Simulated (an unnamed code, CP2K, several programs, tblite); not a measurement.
Energy against volume for CuTlS₂, ordered on the zincblende lattice (R3m) with 4 atoms a cell, at fixed shape and fractional coordinates, computed by several methods (PBE and r2SCAN, where shown, with plane waves in the unnamed code); the cell shown is that of r2SCAN. With free coordinates or axes held, a curve is too stiff, and on another method's shape its minimum isn't the method's own volume. It is trigonal, R3m (No. 160); conventional cell a = 3.941 Å, c = 19.854 Å, 22.25 Å³ an atom. Around Cu lie 4 S at 2.29–2.33 Å; around Tl lie 4 S at 2.51–2.62 Å; around S lie 3 Cu at 2.33 Å and 1 Tl at 2.51 Å; around S lie 1 Cu at 2.29 Å and 3 Tl at 2.62 Å. The structure was generated, not taken from experiment, and needn't be the ground state; spin polarisation is off. Energies count from each curve's lowest point; fits are third-order Birch-Murnaghan.

```
Cu Tl S
1.0
     1.97042    1.13762    6.61794
    -1.97042    1.13762    6.61794
     0.00000   -2.27525    6.61794
Cu Tl S
1 1 2
Direct
  0.00519 0.00519 0.00519
  0.49074 0.49074 0.49074
  0.36425 0.36425 0.36425
  0.88982 0.88982 0.88982
```

Problem. r2SCAN, on the shape of its own relaxed cell, gives

| V (Å³/atom) | E (meV/atom) |
| --- | --- |
| 20.917 | 18.65 |
| 21.585 | 4.51 |
| 22.252 | 0.00 |
| 22.920 | 3.58 |
| 23.587 | 13.98 |

What equilibrium volume and bulk modulus follow?

Solution. V₀ = 22.27 Å³ an atom and B₀ = 64 GPa.

Problem. GFN1-xTB (tblite), on the shape of the cell shown, as a cluster of 108 atoms at the zone centre, gives
```
V (Å³/atom)  E (meV/atom)
     19.582        188.61
     20.917         73.00
     22.252         15.49
     23.587          0.00
     24.922         15.46
```
What equilibrium volume and bulk modulus follow?

Solution. V₀ = 23.52 Å³ an atom and B₀ = 66 GPa.

Problem. PBE, on the shape of its own relaxed cell, gives
```csv
V (Å³/atom),E (meV/atom)
21.613,16.69
22.302,3.99
22.992,0.00
23.682,3.30
24.372,12.72
```
What equilibrium volume and bulk modulus follow?

Solution. V₀ = 23.00 Å³ an atom and B₀ = 56 GPa.

Problem. GFN2-xTB (tblite), on the shape of the cell shown, as a cluster of 108 atoms at the zone centre, gives
```tsv
V (Å³/atom)	E (meV/atom)
19.582	126.77
20.917	52.47
22.252	12.84
23.587	0.00
24.922	8.18
```
What equilibrium volume and bulk modulus follow?

Solution. V₀ = 23.68 Å³ an atom and B₀ = 44 GPa.

PBE/SZV (CP2K), on the shape of the cell shown:
```tsv
V (Å³/atom)	E (meV/atom)
19.582	222.52
20.917	89.39
22.252	21.09
23.587	0.00
24.922	13.71
```
V₀ = 23.66 Å³ an atom and B₀ = 72 GPa.

Wall times, where recorded: PBE single point in the unnamed code (5 runs, 4 atoms), 5.9 to 6.2 s each on 2 threads; r2SCAN single point in the unnamed code (5 runs, 4 atoms), 18 to 20 s each on 2 threads. They ran on Arm Neoverse N1. Each time covers all that its run computed. The hosts were shared, and the unnamed code was a development build.
